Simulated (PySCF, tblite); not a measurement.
# RuNO3−: changes of charge, part 2 of 2

tblite 0.8.0 and PySCF 2.14.0. Atoms count from 0. Earlier steps stand in the parts before.

## Step 12: Single point (RuNO3−): B3LYP-D3(BJ)/def2-SV(P)

Geometry: BP86-D3(BJ)/ma-def2-SVP.

Job settings and geometry (Å):

```
{"job": {"kind": "sp", "xc": "B3LYP", "basis": "def2-SV(P)", "d3": "d3bj", "grid": 2}, "charge": -1, "multiplicity": 1}
Ru     0.003303     0.001854    -0.005850
O     -0.010388    -0.039849     1.741433
O      1.646213    -0.014246    -0.599478
O     -0.840632     1.417923    -0.586575
N     -0.782346    -1.361001    -0.584055
```

Log:

```text
coarse grid: 28752 points
cycle   1  E = -374.5202620410  dE = -8.819e+00  |g| = 1.667e+00  |ddm| = 3.610e+00
cycle   2  E = -365.1594560236  dE =  9.361e+00  |g| = 5.744e+00  |ddm| = 7.915e+00
cycle   3  E = -374.9103471076  dE = -9.751e+00  |g| = 9.446e-01  |ddm| = 7.672e+00
cycle   4  E = -374.2949318642  dE =  6.154e-01  |g| = 1.898e+00  |ddm| = 1.797e+00
cycle   5  E = -375.0724270707  dE = -7.775e-01  |g| = 3.352e-01  |ddm| = 1.384e+00
cycle   6  E = -375.0956460407  dE = -2.322e-02  |g| = 1.242e-01  |ddm| = 2.724e-01
cycle   7  E = -375.0981411948  dE = -2.495e-03  |g| = 7.046e-02  |ddm| = 8.662e-02
cycle   8  E = -375.0990648615  dE = -9.237e-04  |g| = 2.620e-02  |ddm| = 5.456e-02
cycle   9  E = -375.0992127232  dE = -1.479e-04  |g| = 1.883e-03  |ddm| = 1.778e-02
cycle  10  E = -375.0992087431  dE =  3.980e-06  |g| = 4.712e-03  |ddm| = 4.525e-03
cycle  11  E = -375.0992134859  dE = -4.743e-06  |g| = 2.323e-04  |ddm| = 3.366e-03
final grid: 58840 points
cycle  12  E = -375.0991745541  dE =  2.973e-07  |g| = 1.240e-03  |ddm| = 1.152e-03
cycle  13  E = -375.0991660819  dE =  8.472e-06  |g| = 6.355e-03  |ddm| = 5.280e-03
cycle  14  E = -375.0991748314  dE = -8.749e-06  |g| = 5.363e-04  |ddm| = 4.480e-03
cycle  15  E = -375.0991748887  dE = -5.727e-08  |g| = 5.385e-05  |ddm| = 3.753e-04
cycle  16  E = -375.0991748887  dE =  5.457e-12  |g| = 5.730e-05  |ddm| = 7.038e-05
converged SCF energy = -375.0991748887
```

Run time: 2 s. Hardware: 1 thread of Intel Xeon Platinum 8488C, shared host.

Energy -375.099175 Eh. This run belongs to a set with a faulty input, which the set's summary names.

## Step 13: Single point (RuNO3 (quartet)): B3LYP-D3(BJ)/def2-SV(P)

Geometry: BP86-D3(BJ)/ma-def2-SVP, that of another charge or spin state.

Job settings and geometry (Å):

```
{"job": {"kind": "sp", "xc": "B3LYP", "basis": "def2-SV(P)", "d3": "d3bj", "grid": 2}, "charge": 0, "multiplicity": 4}
Ru     0.003303     0.001854    -0.005850
O     -0.010388    -0.039849     1.741433
O      1.646213    -0.014246    -0.599478
O     -0.840632     1.417923    -0.586575
N     -0.782346    -1.361001    -0.584055
```

Log:

```text
coarse grid: 28752 points
cycle   1  E = -374.2615495954  dE = -8.560e+00  |g| = 1.126e+00  |ddm| = 2.595e+00
cycle   2  E = -365.8435682683  dE =  8.418e+00  |g| = 3.976e+00  |ddm| = 3.793e+00
cycle   3  E = -374.1754394277  dE = -8.332e+00  |g| = 1.197e+00  |ddm| = 3.405e+00
cycle   4  E = -374.1356493143  dE =  3.979e-02  |g| = 1.288e+00  |ddm| = 1.635e+00
cycle   5  E = -374.8142998556  dE = -6.787e-01  |g| = 3.657e-01  |ddm| = 9.728e-01
cycle   6  E = -374.7665431858  dE =  4.776e-02  |g| = 4.864e-01  |ddm| = 5.948e-01
cycle   7  E = -374.8732735617  dE = -1.067e-01  |g| = 6.551e-02  |ddm| = 3.308e-01
cycle   8  E = -374.8695177447  dE =  3.756e-03  |g| = 1.202e-01  |ddm| = 1.287e-01
cycle   9  E = -374.8761940919  dE = -6.676e-03  |g| = 1.533e-02  |ddm| = 9.529e-02
cycle  10  E = -374.8766891681  dE = -4.951e-04  |g| = 9.394e-03  |ddm| = 4.761e-02
cycle  11  E = -374.8770036803  dE = -3.145e-04  |g| = 6.139e-03  |ddm| = 4.973e-02
...
cycle  44  E = -374.8773194352  dE = -2.395e-07  |g| = 7.591e-05  |ddm| = 4.488e-03
cycle  45  E = -374.8773196051  dE = -1.700e-07  |g| = 5.242e-05  |ddm| = 3.489e-03
cycle  46  E = -374.8773195700  dE =  3.512e-08  |g| = 4.752e-05  |ddm| = 9.986e-04
cycle  47  E = -374.8773198895  dE = -3.195e-07  |g| = 7.489e-05  |ddm| = 7.536e-03
cycle  48  E = -374.8773199271  dE = -3.762e-08  |g| = 6.147e-05  |ddm| = 1.065e-03
cycle  49  E = -374.8773202074  dE = -2.802e-07  |g| = 5.839e-05  |ddm| = 8.549e-03
cycle  50  E = -374.8773205368  dE = -3.295e-07  |g| = 4.394e-05  |ddm| = 1.877e-02
cycle  51  E = -374.8773204914  dE =  4.541e-08  |g| = 3.310e-05  |ddm| = 4.736e-03
cycle  52  E = -374.8773205509  dE = -5.949e-08  |g| = 3.333e-05  |ddm| = 6.911e-03
cycle  53  E = -374.8773205585  dE = -7.599e-09  |g| = 1.786e-05  |ddm| = 2.030e-03
converged SCF energy = -374.8773205585
```

Wall time 10 s (1 thread of Intel Xeon Platinum 8488C, shared host).

Energy -374.877321 Eh. This run belongs to a set with a faulty input, which the set's summary names.

## Step 14: Single point (RuNO3−): B3LYP-D3(BJ)/def2-SV(P)

Geometry: BP86-D3(BJ)/ma-def2-SVP, that of another charge or spin state.

Job settings and geometry (Å):

```
{"job": {"kind": "sp", "xc": "B3LYP", "basis": "def2-SV(P)", "d3": "d3bj", "grid": 2}, "charge": -1, "multiplicity": 1}
Ru     0.029300     0.042257    -0.005303
O     -0.039082    -0.070600     1.724243
O      1.629205     0.012920    -0.620595
O     -0.792654     1.412224    -0.629245
N     -0.791942    -1.383393    -0.535494
```

Log:

```text
coarse grid: 28752 points
cycle   1  E = -374.4702148764  dE = -8.751e+00  |g| = 1.717e+00  |ddm| = 3.616e+00
cycle   2  E = -365.5941544632  dE =  8.876e+00  |g| = 5.625e+00  |ddm| = 7.760e+00
cycle   3  E = -374.8329187982  dE = -9.239e+00  |g| = 1.125e+00  |ddm| = 7.475e+00
cycle   4  E = -373.8897700578  dE =  9.431e-01  |g| = 2.230e+00  |ddm| = 2.203e+00
cycle   5  E = -375.0515426017  dE = -1.162e+00  |g| = 4.199e-01  |ddm| = 1.722e+00
cycle   6  E = -375.0827727312  dE = -3.123e-02  |g| = 2.081e-01  |ddm| = 3.117e-01
cycle   7  E = -375.0835304178  dE = -7.577e-04  |g| = 2.058e-01  |ddm| = 1.677e-01
cycle   8  E = -375.0923323903  dE = -8.802e-03  |g| = 3.923e-02  |ddm| = 1.359e-01
cycle   9  E = -375.0926618634  dE = -3.295e-04  |g| = 3.701e-03  |ddm| = 2.638e-02
cycle  10  E = -375.0926538807  dE =  7.983e-06  |g| = 7.153e-03  |ddm| = 7.134e-03
cycle  11  E = -375.0926645691  dE = -1.069e-05  |g| = 7.983e-04  |ddm| = 5.254e-03
cycle  12  E = -375.0926647088  dE = -1.397e-07  |g| = 2.070e-04  |ddm| = 8.033e-04
final grid: 58840 points
cycle  13  E = -375.0926380091  dE =  3.463e-07  |g| = 1.314e-03  |ddm| = 1.220e-03
cycle  14  E = -375.0926240023  dE =  1.401e-05  |g| = 8.148e-03  |ddm| = 6.474e-03
cycle  15  E = -375.0926383784  dE = -1.438e-05  |g| = 1.823e-04  |ddm| = 5.563e-03
cycle  16  E = -375.0926383847  dE = -6.296e-09  |g| = 5.190e-05  |ddm| = 1.566e-04
converged SCF energy = -375.0926383847
```

Wall time 1.8 s (1 thread of Intel Xeon Platinum 8488C, shared host).

Energy -375.092638 Eh. This run belongs to a set with a faulty input, which the set's summary names.

## Step 15: Single point (RuNO₃ (quartet)): B3LYP-D3(BJ)/def2-SV(P)

Geometry: BP86-D3(BJ)/ma-def2-SVP, that of another charge or spin state.

Job settings and geometry (Å):

```
{"job": {"kind": "sp", "xc": "B3LYP", "basis": "def2-SV(P)", "d3": "d3bj", "grid": 2}, "charge": 0, "multiplicity": 4}
Ru     0.029300     0.042257    -0.005303
O     -0.039082    -0.070600     1.724243
O      1.629205     0.012920    -0.620595
O     -0.792654     1.412224    -0.629245
N     -0.791942    -1.383393    -0.535494
```

Log:

```text
coarse grid: 28752 points
cycle   1  E = -374.2476351228  dE = -8.528e+00  |g| = 1.144e+00  |ddm| = 2.604e+00
cycle   2  E = -365.9771526274  dE =  8.270e+00  |g| = 3.931e+00  |ddm| = 3.830e+00
cycle   3  E = -374.5269357715  dE = -8.550e+00  |g| = 8.659e-01  |ddm| = 3.490e+00
cycle   4  E = -374.3371588089  dE =  1.898e-01  |g| = 1.112e+00  |ddm| = 1.392e+00
cycle   5  E = -374.8485793086  dE = -5.114e-01  |g| = 2.848e-01  |ddm| = 8.519e-01
cycle   6  E = -374.8247324362  dE =  2.385e-02  |g| = 3.655e-01  |ddm| = 4.319e-01
cycle   7  E = -374.8849692092  dE = -6.024e-02  |g| = 4.330e-02  |ddm| = 2.518e-01
cycle   8  E = -374.8864011222  dE = -1.432e-03  |g| = 9.502e-03  |ddm| = 6.543e-02
cycle   9  E = -374.8865613739  dE = -1.603e-04  |g| = 1.592e-02  |ddm| = 3.891e-02
cycle  10  E = -374.8866225692  dE = -6.120e-05  |g| = 1.034e-02  |ddm| = 1.651e-02
cycle  11  E = -374.8867236456  dE = -1.011e-04  |g| = 2.357e-03  |ddm| = 2.415e-02
cycle  12  E = -374.8867332373  dE = -9.592e-06  |g| = 1.170e-03  |ddm| = 7.658e-03
final grid: 58840 points
cycle  13  E = -374.8866960109  dE =  4.607e-06  |g| = 3.898e-03  |ddm| = 4.157e-03
cycle  14  E = -374.8865537598  dE =  1.423e-04  |g| = 1.865e-02  |ddm| = 1.598e-02
cycle  15  E = -374.8867039706  dE = -1.502e-04  |g| = 7.553e-04  |ddm| = 1.250e-02
cycle  16  E = -374.8867042686  dE = -2.980e-07  |g| = 6.309e-04  |ddm| = 7.837e-04
cycle  17  E = -374.8867054108  dE = -1.142e-06  |g| = 4.114e-04  |ddm| = 3.948e-03
cycle  18  E = -374.8867056120  dE = -2.012e-07  |g| = 2.800e-04  |ddm| = 1.411e-03
cycle  19  E = -374.8867057024  dE = -9.044e-08  |g| = 1.540e-04  |ddm| = 9.965e-04
cycle  20  E = -374.8867057209  dE = -1.852e-08  |g| = 7.112e-05  |ddm| = 2.305e-04
cycle  21  E = -374.8867057780  dE = -5.707e-08  |g| = 3.742e-05  |ddm| = 1.233e-03
cycle  22  E = -374.8867058001  dE = -2.211e-08  |g| = 3.478e-05  |ddm| = 6.031e-04
cycle  23  E = -374.8867058177  dE = -1.753e-08  |g| = 3.264e-05  |ddm| = 5.048e-04
cycle  24  E = -374.8867058634  dE = -4.575e-08  |g| = 3.279e-05  |ddm| = 1.409e-03
cycle  25  E = -374.8867059117  dE = -4.834e-08  |g| = 3.482e-05  |ddm| = 1.683e-03
cycle  26  E = -374.8867060005  dE = -8.877e-08  |g| = 3.635e-05  |ddm| = 3.979e-03
cycle  27  E = -374.8867060473  dE = -4.681e-08  |g| = 1.903e-05  |ddm| = 3.329e-03
cycle  28  E = -374.8867060593  dE = -1.204e-08  |g| = 3.519e-05  |ddm| = 1.486e-03
cycle  29  E = -374.8867060676  dE = -8.283e-09  |g| = 1.218e-05  |ddm| = 1.675e-03
converged SCF energy = -374.8867060676
```

Wall time 5.7 s (1 thread of Intel Xeon Platinum 8488C, shared host).

Energy -374.886706 Eh. This run belongs to a set with a faulty input, which the set's summary names.

## Step 16: Changes of charge: B3LYP-D3(BJ)/def2-SV(P)

This step combines the energies above: geometries from BP86-D3(BJ)/ma-def2-SVP, zero-point and thermal terms from GFN2-xTB.

Job settings and geometry (Å):

```
{"job": {"kind": "rx", "dirs": [1], "deep": 3, "geom": {"xc": "BP86", "basis": "ma-def2-SVP", "d3": "d3bj", "grid": 1}, "level": {"xc": "B3LYP", "basis": "def2-SV(P)", "d3": "d3bj"}}, "charge": -1, "multiplicity": 1}
Ru     0.003303     0.001854    -0.005850
O     -0.010388    -0.039849     1.741433
O      1.646213    -0.014246    -0.599478
O     -0.840632     1.417923    -0.586575
N     -0.782346    -1.361001    -0.584055
```

Output (the driver's rows laid out field by field):

```text
ionisation and electron attachment, B3LYP-D3(BJ)/def2-SV(P) // BP86-D3(BJ)/ma-def2-SVP

row 1
  change                  oxidation
  charge                  0
  multiplicity            2
  vertical_ev             6.037
  vertical_s2             3.848
  formula                 NO3Ru
  kept                    yes
  pieces                  1
  point_group             Cs
  adiabatic_electronic_ev 5.7816
  adiabatic_ev            5.7665
  free_energy_ev          5.7108
  s2                      3.848
  bonds_moved             0 4 1.676 1.729; 0 3 1.748 1.715; 0 2 1.747 1.714; 0 1 1.748 1.735
  vertical_back_ev        5.6037
  relaxation_parent_ev    0.1779
  relaxation_ion_ev       0.2554
  reorganisation_ev       0.4333
```

Run time: 20 s. Hardware: 1 thread of Intel Xeon Platinum 8488C, shared host.

What is wrong: the input is at fault (one of the partners is given too high a spin), so its values are no properties of the molecule.

## Step 17: Outcome

The summary covers parts 1 to 2.

| quantity | value |
| --- | --- |
| strongest single infrared mode (GFN2-xTB) | 740 cm⁻¹, 194 km/mol |
| zero-point energy (GFN2-xTB) | 6.7 kcal/mol |
| point group | C3v |
| rotational constants (main isotopes) | 4.21, 4.21, 3.84 GHz |
| runs | 0 failed, 1 ended on unsound input |

All 9 modes are real, so the xTB geometry is a minimum. Unscaled tight-binding wavenumbers are off by several per cent, some by more. Its intensities can rank the bands wrongly. Over 4 steps the energy fell by 0.604 eV; of the close pairs, Ru0–O1 changed most, 1.661 to 1.748 Å (BP86/ma-def2-SVP). Steps that list no spin-orbit terms leave them out, which matters at and beside the heavy atoms. In step 11 the state is spin-contaminated.
